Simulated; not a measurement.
# Ni2S3: a trial structure relaxed, part 2 of 3

Where does Ni2S3 go from the start given, A-type sesquioxide type (P-3m1, No. 164)?

DFT PBE, scalar-relativistic, plane waves, PAW. The steps go on from the part before.

## (3) A loose first relaxation

input.yaml reads:

```yaml
crystal:
  lattice:
    - [3.9134154095, 0.0, 0.0]
    - [-1.9567077048, 3.3891171602, 0.0]
    - [0.0, 0.0, 6.0886386955]
  atoms:
    - { symbol: Ni, position: [0.3333333333, 0.6666666667, 0.245] }
    - { symbol: Ni, position: [0.6666666667, 0.3333333333, 0.755] }
    - { symbol: S, position: [0.0, 0.0, 0.0] }
    - { symbol: S, position: [0.3333333333, 0.6666666667, 0.645] }
    - { symbol: S, position: [0.6666666667, 0.3333333333, 0.355] }
basis:
  ecutwfc: 420
kpoints:
  mp_grid: { grid: [6, 6, 4] }
hamiltonian:
  xc: pbe
scf:
  occupations: { method: gaussian, width: 0.1 }
  lower_state_search: "off"
output:
  forces: true
  stress: true
  eigenvalues: true
relax:
  adjacent_minimum: "off"
  f_tol: 0.04
  max_steps: 70
  cell: { stress_tol: 0.4 }
```

The run is started by

```console
dft run input.yaml --threads 1 --pin off --max-ram 2560MiB --backend cpu --events-out ev --progress --plain --runs-dir out
```

What it wrote:

```text
Warning: RAYON_NUM_THREADS=1 ignored (pool sized by the plan → 1); use --threads N
Engine: dft, aarch64-unknown-linux-gnu
Pseudopotentials: kind: paw
Pseudopotential: Ni, paw, valence charge 18, recommended cutoff 420 eV (normal), Ni.paw
Pseudopotential: S, paw, valence charge 6, recommended cutoff 420 eV (normal), S.paw
Functional definition: PBE
  parameter kappa = 0.804
  parameter beta = 0.06672455060314922
  exchange = pbe_x(kappa = kappa, mu = beta*pi^2/3)
  correlation = pbe_c(beta = beta)
Crystal: 5 atoms, lattice volume = 80.754 Å³
Basis set: ecut = 420 eV, 1569 PW (Γ), exchange–correlation on 54×54×90 points (8 copies of the dense FFT grid, shifted against one another)
Bands: 33, of which v1, the nominal top of the filled ones, is band 27 counted from 1 (26 counted from 0)
Symmetry: 12 space group operations
Space group: P-3m1 (ITA 164), of the structure as read, at distance tolerance 4.3e-5 Å
k-points: 24 of 144
Non-local potential: Ni, projectors of the file, l = 0: 3, l = 1: 2, l = 2: 3, l = 3: 1
Non-local potential: S, projectors of the file, l = 0: 2, l = 1: 2, l = 2: 2
PAW form: soft (Blöchl's): semilocal exchange-correlation on the pseudo side does not see the compensation charge
PAW one-centre angular grid: Ni, 590 points (default); XC on 64 Gauss nodes
PAW one-centre angular grid: S, 110 points (default); XC on 64 Gauss nodes
Initial density: superposition of atomic densities (neutral atoms: chi_scale 0, normalization atom), corrected by the library's trained network
Initial wavefunctions: pseudopotential atomic-orbital guess
Functional: x = pbe(κ = 0.804, μ = 0.2195149727645171), c = pbe(β = 0.06672455060314922)
SCF iter   1: F=—  HF=-14385.281606 eV  |F-HF|=—  |Δ(HF+E_count)|=         —  Δρ=4.84e-3  dr2=1.72e-2  ethr=1.77e-3  ⟨swp⟩=5.5  Hψ=3162  notcnv=0
preconditioner: auto → LDOS  [metal: Δε(μ)=0.049 eV  Ē_g=7.348 eV  σ=0.100 eV  W_gap=0.27  n_scr=22 (ndim 8)  ℏωp=25.5 eV  f_vac=0.019  D(μ)=3.93/eV (n_scr^D=34)  β→1.0]
SCF iter   2: F=—  HF=-14385.280758 eV  |F-HF|=—  |Δ(HF+E_count)|=   8.48e-4  Δρ=9.34e-4  dr2=2.51e-4  ethr=3.18e-5  ⟨swp⟩=2.3  Hψ=1437  notcnv=0
SCF iter   3: F=—  HF=-14385.280937 eV  |F-HF|=—  |Δ(HF+E_count)|=   1.79e-4  Δρ=1.34e-3  dr2=8.89e-4  ethr=4.65e-7  ⟨swp⟩=2.0  Hψ=1417  notcnv=0
SCF iter   4: F=—  HF=-14385.280824 eV  |F-HF|=—  |Δ(HF+E_count)|=   1.12e-4  Δρ=1.48e-4  dr2=8.16e-6  ethr=4.65e-7  ⟨swp⟩=2.0  Hψ=1270  notcnv=0
SCF iter   5: F=—  HF=-14385.280844 eV  |F-HF|=—  |Δ(HF+E_count)|=   1.96e-5  Δρ=3.15e-5  dr2=3.08e-7  ethr=1.51e-8  ⟨swp⟩=2.0  Hψ=1136  notcnv=0
SCF iter   6: F=—  HF=-14385.280844 eV  |F-HF|=—  |Δ(HF+E_count)|=   5.01e-8  Δρ=1.38e-5  dr2=1.10e-7  ethr=1.85e-10  ⟨swp⟩=7.9  Hψ=3605  notcnv=0
SCF iter   7: F=-14385.280844 eV  HF=-14385.280844 eV  |F-HF|=2.83e-8  |Δ(HF+E_count)|=   8.49e-9  Δρ=7.23e-6  dr2=2.76e-8  ethr=1.85e-10  ⟨swp⟩=3.9  Hψ=2308  notcnv=0
SCF 1 converged in 7 iterations: F = -14385.280844 eV  dr2 = 2.76e-8
relax step   1: F+E_penalty+E_count = -14385.28084365 eV  Δ(F+E_penalty+E_count) = +0.000e0 eV  max|allowed force component| = 4.211e-1 eV/Å  Δτ_max = 0.0000 Å  P = -8.605 GPa  Ω = 80.754 Å³  (7 SCF iters, dr2 threshold 1.00e-7 eV, accepted)
Crystal: 5 atoms, lattice volume = 74.823 Å³
Basis set: ecut = 420 eV, 1459 PW (Γ), exchange–correlation on 54×54×90 points (8 copies of the dense FFT grid, shifted against one another)
Initial density: handed on by an earlier stage of this run
Initial wavefunctions: those handed on with the density
iter 1 solved again at ethr=8.07e-4 eV; its pass at ethr=3.10e-3 eV (dr2=4.36e-1 eV) is discarded
SCF iter   1: F=—  HF=-14385.535884 eV  |F-HF|=—  |Δ(HF+E_count)|=         —  Δρ=2.37e-2  dr2=4.30e-1  ethr=8.07e-4  ⟨swp⟩=1.0  Hψ=3805  notcnv=0
preconditioner: auto → LDOS  [metal: Δε(μ)=0.062 eV  Ē_g=7.702 eV  σ=0.100 eV  W_gap=0.33  n_scr=22 (ndim 8)  ℏωp=26.5 eV  f_vac=0.015  D(μ)=3.21/eV (n_scr^D=22)  β→1.0]
SCF iter   2: F=—  HF=-14385.495006 eV  |F-HF|=—  |Δ(HF+E_count)|=   4.09e-2  Δρ=1.17e-2  dr2=5.90e-2  ethr=7.97e-4  ⟨swp⟩=2.3  Hψ=1142  notcnv=0
SCF iter   3: F=—  HF=-14385.490758 eV  |F-HF|=—  |Δ(HF+E_count)|=   4.25e-3  Δρ=5.14e-3  dr2=1.32e-2  ethr=1.09e-4  ⟨swp⟩=2.3  Hψ=1486  notcnv=0  defer=26
SCF iter   4: F=—  HF=-14385.488895 eV  |F-HF|=—  |Δ(HF+E_count)|=   1.86e-3  Δρ=8.92e-4  dr2=3.56e-4  ethr=2.44e-5  ⟨swp⟩=2.0  Hψ=1105  notcnv=0  defer=26
SCF iter   5: F=—  HF=-14385.488777 eV  |F-HF|=—  |Δ(HF+E_count)|=   1.18e-4  Δρ=4.35e-4  dr2=1.12e-4  ethr=6.60e-7  ⟨swp⟩=2.2  Hψ=1266  notcnv=0  defer=26
SCF iter   6: F=—  HF=-14385.488774 eV  |F-HF|=—  |Δ(HF+E_count)|=   3.00e-6  Δρ=2.85e-4  dr2=4.42e-5  ethr=2.08e-7  ⟨swp⟩=1.0  Hψ=765  notcnv=0  defer=26
SCF iter   7: F=—  HF=-14385.488770 eV  |F-HF|=—  |Δ(HF+E_count)|=   3.99e-6  Δρ=5.10e-5  dr2=1.40e-6  ethr=8.19e-8  ⟨swp⟩=1.0  Hψ=770  notcnv=0  defer=26
SCF iter   8: F=-14385.488770 eV  HF=-14385.488770 eV  |F-HF|=5.59e-9  |Δ(HF+E_count)|=   2.43e-8  Δρ=5.22e-6  dr2=7.04e-9  ethr=9.26e-10  ⟨swp⟩=8.2  Hψ=3514  notcnv=0
SCF 2 converged in 8 iterations: F = -14385.488770 eV  dr2 = 7.04e-9
relax step   2: F+E_penalty+E_count = -14385.48876980 eV  Δ(F+E_penalty+E_count) = -2.079e-1 eV  max|allowed force component| = 2.516e-1 eV/Å  Δτ_max = 0.0379 Å  P = -2.588 GPa  Ω = 74.823 Å³  energy of the carried Pulay correction = +9.236e-4 eV  (8 SCF iters, dr2 threshold 5.00e-7 eV, accepted)
Crystal: 5 atoms, lattice volume = 72.704 Å³
Basis set: ecut = 420 eV, 1411 PW (Γ), exchange–correlation on 54×54×90 points (8 copies of the dense FFT grid, shifted against one another)
iter 1 solved again at ethr=3.12e-5 eV; its pass at ethr=3.10e-3 eV (dr2=1.68e-2 eV) is discarded
SCF iter   1: F=—  HF=-14385.556684 eV  |F-HF|=—  |Δ(HF+E_count)|=         —  Δρ=4.36e-3  dr2=1.68e-2  ethr=3.12e-5  ⟨swp⟩=2.0  Hψ=4009  notcnv=0
preconditioner: auto → LDOS  [metal: Δε(μ)=0.047 eV  Ē_g=7.884 eV  σ=0.100 eV  W_gap=0.26  n_scr=22 (ndim 8)  ℏωp=26.8 eV  f_vac=0.013  D(μ)=3.44/eV (n_scr^D=34)  β→1.0]
SCF iter   2: F=—  HF=-14385.554399 eV  |F-HF|=—  |Δ(HF+E_count)|=   2.28e-3  Δρ=1.78e-3  dr2=2.14e-3  ethr=3.10e-5  ⟨swp⟩=2.3  Hψ=1201  notcnv=0
SCF iter   3: F=—  HF=-14385.554245 eV  |F-HF|=—  |Δ(HF+E_count)|=   1.55e-4  Δρ=3.98e-4  dr2=1.84e-4  ethr=3.96e-6  ⟨swp⟩=2.2  Hψ=1186  notcnv=0
SCF iter   4: F=—  HF=-14385.554166 eV  |F-HF|=—  |Δ(HF+E_count)|=   7.87e-5  Δρ=4.50e-4  dr2=1.37e-4  ethr=3.40e-7  ⟨swp⟩=2.0  Hψ=1187  notcnv=0
SCF iter   5: F=—  HF=-14385.554144 eV  |F-HF|=—  |Δ(HF+E_count)|=   2.17e-5  Δρ=1.12e-4  dr2=4.51e-6  ethr=2.53e-7  ⟨swp⟩=2.0  Hψ=1175  notcnv=0
SCF iter   6: F=—  HF=-14385.554145 eV  |F-HF|=—  |Δ(HF+E_count)|=   3.69e-7  Δρ=6.01e-5  dr2=2.00e-6  ethr=8.35e-9  ⟨swp⟩=2.0  Hψ=1436  notcnv=0
SCF iter   7: F=-14385.554144 eV  HF=-14385.554145 eV  |F-HF|=5.40e-8  |Δ(HF+E_count)|=   1.69e-7  Δρ=1.01e-5  dr2=6.31e-8  ethr=9.26e-10  ⟨swp⟩=3.0  Hψ=2979  notcnv=0
SCF 3 converged in 7 iterations: F = -14385.554144 eV  dr2 = 6.31e-8
relax step   3: F+E_penalty+E_count = -14385.55414448 eV  Δ(F+E_penalty+E_count) = -6.537e-2 eV  max|allowed force component| = 2.044e-1 eV/Å  Δτ_max = 0.0068 Å  P = +0.888 GPa  Ω = 72.704 Å³  energy of the carried Pulay correction = +1.271e-3 eV  (7 SCF iters, dr2 threshold 5.00e-7 eV, accepted)
[... from here on, the SCF cycles and remarks between the steps are left out ...]
relax step   4: F+E_penalty+E_count = -14385.62768599 eV  Δ(F+E_penalty+E_count) = -7.354e-2 eV  max|allowed force component| = 1.934e-1 eV/Å  Δτ_max = 0.0298 Å  P = +1.256 GPa  Ω = 72.747 Å³  energy of the carried Pulay correction = +1.264e-3 eV  (7 SCF iters, dr2 threshold 5.00e-7 eV, accepted)
relax step   5: F+E_penalty+E_count = -14385.71227349 eV  Δ(F+E_penalty+E_count) = -8.459e-2 eV  max|allowed force component| = 4.895e-1 eV/Å  Δτ_max = 0.0162 Å  P = +3.268 GPa  Ω = 72.201 Å³  energy of the carried Pulay correction = +1.355e-3 eV  (8 SCF iters, dr2 threshold 5.00e-7 eV, accepted)
relax step   6: F+E_penalty+E_count = -14385.91590599 eV  Δ(F+E_penalty+E_count) = -2.036e-1 eV  max|allowed force component| = 6.395e-1 eV/Å  Δτ_max = 0.0691 Å  P = +3.889 GPa  Ω = 72.760 Å³  energy of the carried Pulay correction = +1.262e-3 eV  (7 SCF iters, dr2 threshold 5.00e-7 eV, accepted)
relax step   7: F+E_penalty+E_count = -14386.11923414 eV  Δ(F+E_penalty+E_count) = -2.033e-1 eV  max|allowed force component| = 7.150e-1 eV/Å  Δτ_max = 0.0763 Å  P = +4.981 GPa  Ω = 73.450 Å³  energy of the carried Pulay correction = +1.147e-3 eV  (7 SCF iters, dr2 threshold 5.00e-7 eV, accepted)
relax step   8: F+E_penalty+E_count = -14386.33109419 eV  Δ(F+E_penalty+E_count) = -2.119e-1 eV  max|allowed force component| = 3.993e-1 eV/Å  Δτ_max = 0.0606 Å  P = -0.259 GPa  Ω = 76.081 Å³  energy of the carried Pulay correction = +7.217e-4 eV  (8 SCF iters, dr2 threshold 5.00e-7 eV, accepted)
relax step   9: F+E_penalty+E_count = -14386.43577868 eV  Δ(F+E_penalty+E_count) = -1.047e-1 eV  max|allowed force component| = 8.760e-2 eV/Å  Δτ_max = 0.0379 Å  P = -1.076 GPa  Ω = 75.528 Å³  energy of the carried Pulay correction = +8.100e-4 eV  (8 SCF iters, dr2 threshold 5.00e-7 eV, accepted)
relax step  10: F+E_penalty+E_count = -14386.39724727 eV  Δ(F+E_penalty+E_count) = +3.853e-2 eV  max|allowed force component| = 5.124e-1 eV/Å  Δτ_max = 0.0633 Å  P = +1.208 GPa  Ω = 74.926 Å³  energy of the carried Pulay correction = +9.068e-4 eV  (8 SCF iters, dr2 threshold 5.00e-7 eV, rejected (line search))
relax step  11: F+E_penalty+E_count = -14386.43786740 eV  Δ(F+E_penalty+E_count) = -2.089e-3 eV  max|allowed force component| = 4.151e-2 eV/Å  Δτ_max = 0.0084 Å  P = +0.630 GPa  Ω = 74.611 Å³  energy of the carried Pulay correction = +9.578e-4 eV  (9 SCF iters, accepted)
relax step  12: F+E_penalty+E_count = -14386.43896138 eV  Δ(F+E_penalty+E_count) = -1.094e-3 eV  max|allowed force component| = 2.333e-3 eV/Å  Δτ_max = 0.0009 Å  P = +0.001 GPa  Ω = 74.990 Å³  energy of the carried Pulay correction = +8.966e-4 eV  (5 SCF iters, dr2 threshold 5.00e-7 eV, accepted)
relax step  13: F+E_penalty+E_count = -14386.54912526 eV  Δ(F+E_penalty+E_count) = -1.102e-1 eV  max|allowed force component| = 1.320e-2 eV/Å  Δτ_max = 0.0000 Å  P = +1.988 GPa  Ω = 74.990 Å³  stress off target by 5.58e0 GPa  SCF on the basis re-selected at this cell (its energy is not comparable with the rows above)  (8 SCF iters)
relax step  14: F+E_penalty+E_count = -14386.60105878 eV  Δ(F+E_penalty+E_count) = -5.193e-2 eV  max|allowed force component| = 1.184e-1 eV/Å  Δτ_max = 0.0054 Å  P = +1.307 GPa  Ω = 75.614 Å³  energy of the carried Pulay correction = -6.650e-5 eV  (6 SCF iters, dr2 threshold 5.00e-7 eV, accepted)
relax step  15: F+E_penalty+E_count = -14386.64138046 eV  Δ(F+E_penalty+E_count) = -4.032e-2 eV  max|allowed force component| = 1.200e-1 eV/Å  Δτ_max = 0.0344 Å  P = +0.544 GPa  Ω = 77.518 Å³  energy of the carried Pulay correction = -3.261e-4 eV  (7 SCF iters, dr2 threshold 5.00e-7 eV, accepted)
relax step  16: F+E_penalty+E_count = -14386.64683187 eV  Δ(F+E_penalty+E_count) = -5.451e-3 eV  max|allowed force component| = 4.562e-2 eV/Å  Δτ_max = 0.0353 Å  P = +0.096 GPa  Ω = 78.912 Å³  energy of the carried Pulay correction = -5.408e-4 eV  (6 SCF iters, dr2 threshold 5.00e-7 eV, accepted)
relax step  17: F+E_penalty+E_count = -14386.64810175 eV  Δ(F+E_penalty+E_count) = -1.270e-3 eV  max|allowed force component| = 1.911e-2 eV/Å  Δτ_max = 0.0027 Å  P = +0.010 GPa  Ω = 78.944 Å³  energy of the carried Pulay correction = -5.340e-4 eV  (6 SCF iters, dr2 threshold 5.00e-7 eV, accepted)
Basis set: ecut = 420 eV, 1563 PW (Γ), exchange–correlation on 48×48×120 points (8 copies of the dense FFT grid, shifted against one another)
iter 1 solved again at ethr=1.85e-7 eV; its pass at ethr=3.10e-3 eV (dr2=9.97e-5 eV) is discarded
SCF iter   1: F=—  HF=-14386.641610 eV  |F-HF|=—  |Δ(HF+E_count)|=         —  Δρ=1.01e-3  dr2=2.60e-5  ethr=1.85e-7  ⟨swp⟩=3.0  Hψ=5414  notcnv=0
preconditioner: auto → LDOS  [metal: Δε(μ)=0.027 eV  Ē_g=8.156 eV  σ=0.100 eV  W_gap=0.15  n_scr=24 (ndim 8)  ℏωp=25.8 eV  f_vac=0.032  D(μ)=4.60/eV (n_scr^D=50)  β→1.0]
SCF iter   2: F=—  HF=-14386.650353 eV  |F-HF|=—  |Δ(HF+E_count)|=   8.74e-3  Δρ=6.80e-4  dr2=2.88e-4  ethr=4.81e-8  ⟨swp⟩=2.3  Hψ=1475  notcnv=0
SCF iter   3: F=—  HF=-14386.650324 eV  |F-HF|=—  |Δ(HF+E_count)|=   2.91e-5  Δρ=1.55e-4  dr2=3.63e-5  ethr=4.81e-8  ⟨swp⟩=2.0  Hψ=1390  notcnv=0
SCF iter   4: F=—  HF=-14386.650332 eV  |F-HF|=—  |Δ(HF+E_count)|=   8.07e-6  Δρ=2.93e-4  dr2=4.55e-5  ethr=4.81e-8  ⟨swp⟩=2.0  Hψ=1135  notcnv=0
SCF iter   5: F=—  HF=-14386.650327 eV  |F-HF|=—  |Δ(HF+E_count)|=   5.63e-6  Δρ=2.36e-5  dr2=7.67e-7  ethr=4.81e-8  ⟨swp⟩=2.0  Hψ=1058  notcnv=0
SCF iter   6: F=—  HF=-14386.650327 eV  |F-HF|=—  |Δ(HF+E_count)|=   5.06e-7  Δρ=4.85e-6  dr2=8.46e-9  ethr=1.42e-9  ⟨swp⟩=2.1  Hψ=1119  notcnv=0
SCF iter   7: F=-14386.650327 eV  HF=-14386.650327 eV  |F-HF|=1.20e-10  |Δ(HF+E_count)|=   7.08e-8  Δρ=8.19e-7  dr2=4.50e-10  ethr=5.93e-12  ⟨swp⟩=4.5  Hψ=2907  notcnv=0
SCF 18 converged in 7 iterations: F = -14386.650327 eV  dr2 = 4.50e-10
relax step  18: F+E_penalty+E_count = -14386.65032734 eV  Δ(F+E_penalty+E_count) = -2.226e-3 eV  max|allowed force component| = 1.988e-2 eV/Å  Δτ_max = 0.0000 Å  P = +0.080 GPa  Ω = 78.944 Å³  stress off target by 1.96e-1 GPa  SCF on the basis re-selected at this cell (its energy is not comparable with the rows above)  (7 SCF iters)
basis re-selected at this cell: Δ(F+E_penalty+E_count) = -2.226e-3 eV, ΔP = +0.069 GPa vs the last step (what re-selecting the basis moved, of the pressure what is left beyond the Pulay correction that the steps carried, after the strain that the cell walked since its last selection, with what the two solves' SCF thresholds leave and, on support functions, any second-order correction that the steps lacked; it is no measure of the basis error at this ecutwfc). The dense FFT grid was sized anew with the basis: this SCF ran on 24×24×60 points, the steps before it on 24×24×54, so part of this shift can come from that change (see relax.cell in the input reference). This SCF's stress stands 1.96e-1 GPa from its target on what of the cell is left free (relax.cell.stress_tol is 4.00e-1 GPa) and its largest allowed force component is 1.99e-2 eV/Å (relax.f_tol is 4.00e-2 eV/Å): within both
SCF converged after 7 iterations
Free energy (F): -14386.650327 eV
Harris-Foulkes:  -14386.650327 eV  (|F-HF|=1.20e-10)
Internal energy: -14386.627317 eV  (E = F + TS)
E sigma→0 (E₀):  -14386.638822 eV
Entropy (-TS):   -0.023010 eV (-4.602 meV/atom)
Fermi energy:    9.616869 eV
--- Per-component energies (eV) ---
  E_band       = -830.278073
  E_kinetic    = 882.183871
  E_local      = -11178.997187  (includes V_loc(G=0)·N_el)
  E_nonlocal   = 1358.410202
  E_hartree    = 4826.428121
  E_xc         = -459.548625
  E_vxc        = -479.356364  (∫ρ·V_xc dr)
  E_paw        = -5060.363285  (= ΣΔE_a)
  E_vpaw       = -1065.377467  (= ΣTr[D̂ρ^β])
  E_aug_tail   = 0.001036  (compensation charges beyond the density's cutoff)
  E_ewald      = -4754.741450
  E_smearing   = -0.023010  (= −TS)
  E_closure    = -0.000000  (closes the sum)
  Σ components = -14386.650327   (vs F -14386.650327, Δ=0.00e0)
--- Forces (eV/Å), atoms counted from 1 ---
  atom   1  Ni    -0.00000000     0.00000000     0.01988079
  atom   2  Ni     0.00000000    -0.00000000    -0.01988079
  atom   3  S      0.00000000    -0.00000000     0.00000000
  atom   4  S     -0.00000000    -0.00000000     0.01622350
  atom   5  S      0.00000000     0.00000000    -0.01622350
  max |Σ_I F_I| component: 1.16e-17 eV/Å
--- Stress (GPa, compression-positive) ---
        0.021345      -0.000000      -0.000000
       -0.000000       0.021345      -0.000000
       -0.000000      -0.000000       0.196234
  P = ⅓ Tr σ = 0.0796 GPa (0.796 kbar)
--- Band table (eV; the first three rows and the last of 24) ---
  k-point 0: bands = ["-93.9126", "-93.9125", "-54.3280", "-54.3280", "-54.3279", "-54.3279", "-54.2696", "-54.2684", "-5.3568", "-4.1426", "-3.3692", "3.9637", "5.0008", "5.5440", "5.5440", "5.9392", "5.9392", "7.4834", "7.4834", "7.6564", "7.6564", "7.8496", "8.4641", "9.3112", "9.3112", "10.0940", "10.8532", "10.8532", "11.6013", "11.6013", "15.2171", "16.1233", "16.4384"]
  k-point 1: bands = ["-93.9126", "-93.9125", "-54.3280", "-54.3280", "-54.3279", "-54.3279", "-54.2696", "-54.2684", "-5.3121", "-4.3196", "-3.2033", "3.5138", "5.5351", "5.5351", "5.6252", "5.9521", "5.9521", "7.4840", "7.4840", "7.6567", "7.6567", "7.7841", "8.5447", "9.2813", "9.2813", "9.7267", "10.9182", "10.9182", "11.5643", "11.5643", "15.1735", "16.4620", "16.6828"]
  k-point 2: bands = ["-93.9126", "-93.9125", "-54.3280", "-54.3280", "-54.3279", "-54.3279", "-54.2696", "-54.2684", "-5.2574", "-4.4711", "-3.0717", "3.2291", "5.5267", "5.5267", "5.9644", "5.9644", "6.1413", "7.4847", "7.4847", "7.6568", "7.6568", "7.6824", "8.7131", "9.2526", "9.2526", "9.2635", "10.9898", "10.9898", "11.5194", "11.5194", "15.1154", "16.9116", "16.9673"]
  k-point 23: bands = ["-93.9123", "-93.9123", "-54.3318", "-54.3318", "-54.3316", "-54.3313", "-54.2683", "-54.2683", "-2.9241", "-2.7806", "-2.7806", "3.8430", "3.8430", "4.1712", "4.8253", "5.4639", "5.5526", "5.5526", "6.7162", "6.7162", "7.6709", "7.8265", "7.8265", "8.2019", "8.4719", "8.4719", "9.4002", "9.4002", "9.5171", "10.5617", "16.2123", "16.2123", "17.4872"]
--- Relaxed structure (16 steps of the walk, 15 accepted, 2 SCFs on fresh bases) ---
  F+E_penalty+E_count = -14386.65032734 eV   max|allowed force component| = 1.988e-2 eV/Å   (the final SCF, on the basis selected at the relaxed cell)
  cell:  # Å, volume = 78.9436 Å³
    - [3.33731784066563, 2.4617735773504526e-11, -1.426610046172848e-17]
    - [-1.6686589203541347, 2.8902020305071545, 2.853220092309244e-17]
    - [-2.2195734982612168e-17, 3.84441406999084e-17, 8.184481378848115]
  atoms:
    - { symbol: Ni, position: [0.3333333333333333, 0.6666666666666666, 0.18599750066410004] }
    - { symbol: Ni, position: [0.6666666666666666, 0.3333333333333333, 0.8140024993359] }
    - { symbol: S, position: [3.207873811340973e-33, -8.891040792725495e-34, 2.8491154800479566e-19] }
    - { symbol: S, position: [0.3333333333333333, 0.6666666666666666, 0.681571809010342] }
    - { symbol: S, position: [0.6666666666666666, 0.3333333333333333, 0.31842819098965797] }
```

Run time: 89 s. Hardware: 1 thread of Arm Neoverse V1, shared host; peak memory 0.38 GiB.

Step by step:

| step | energy from step 1 (eV/cell) | largest force component (eV/Å) | pressure (GPa) | volume (Å³) |
| --- | --- | --- | --- | --- |
| 1 | 0.0000 | 0.4211 | -8.61 | 80.75 |
| 2 | -0.2079 | 0.2516 | -2.59 | 74.82 |
| 3 | -0.2733 | 0.2044 | 0.89 | 72.70 |
| 4 | -0.3468 | 0.1934 | 1.26 | 72.75 |
| 5 | -0.4314 | 0.4895 | 3.27 | 72.20 |
| 6 | -0.6351 | 0.6395 | 3.89 | 72.76 |
| 7 | -0.8384 | 0.7150 | 4.98 | 73.45 |
| 8 | -1.0502 | 0.3993 | -0.26 | 76.08 |
| 9 | -1.1549 | 0.0876 | -1.08 | 75.53 |
| 10 | -1.1164 | 0.5124 | 1.21 | 74.93 |
| 11 | -1.1570 | 0.0415 | 0.63 | 74.61 |
| 12 | -1.1581 | 0.0023 | 0.00 | 74.99 |
| 13 | -1.2683 | 0.0132 | 1.99 | 74.99 |
| 14 | -1.3202 | 0.1184 | 1.31 | 75.61 |
| 15 | -1.3605 | 0.1200 | 0.54 | 77.52 |
| 16 | -1.3660 | 0.0456 | 0.10 | 78.91 |
| 17 | -1.3673 | 0.0191 | 0.01 | 78.94 |
| 18 | -1.3695 | 0.0199 | 0.08 | 78.94 |

Step 1 is the start. Steps 13, 18 each repeat the geometry before them on a plane-wave basis chosen anew, so the energy can jump there without any move. Step 10 was tried and not accepted.

|  | before | after | change |
| --- | --- | --- | --- |
| a (Å) | 3.913 | 3.337 | -14.7 % |
| b (Å) | 3.913 | 3.337 | -14.7 % |
| c (Å) | 6.089 | 8.184 | +34.4 % |
| volume (Å³/atom) | 16.15 | 15.79 | -2.2 % |
| shortest distance (Å) | 2.357 | 2.211 | -6.2 % |
| space group (0.01 Å) | P-3m1 | P-3m1 | same |

The run keeps the 12 symmetry operations of the start, so it could not have lowered the symmetry.

[end of part 2 of 3]
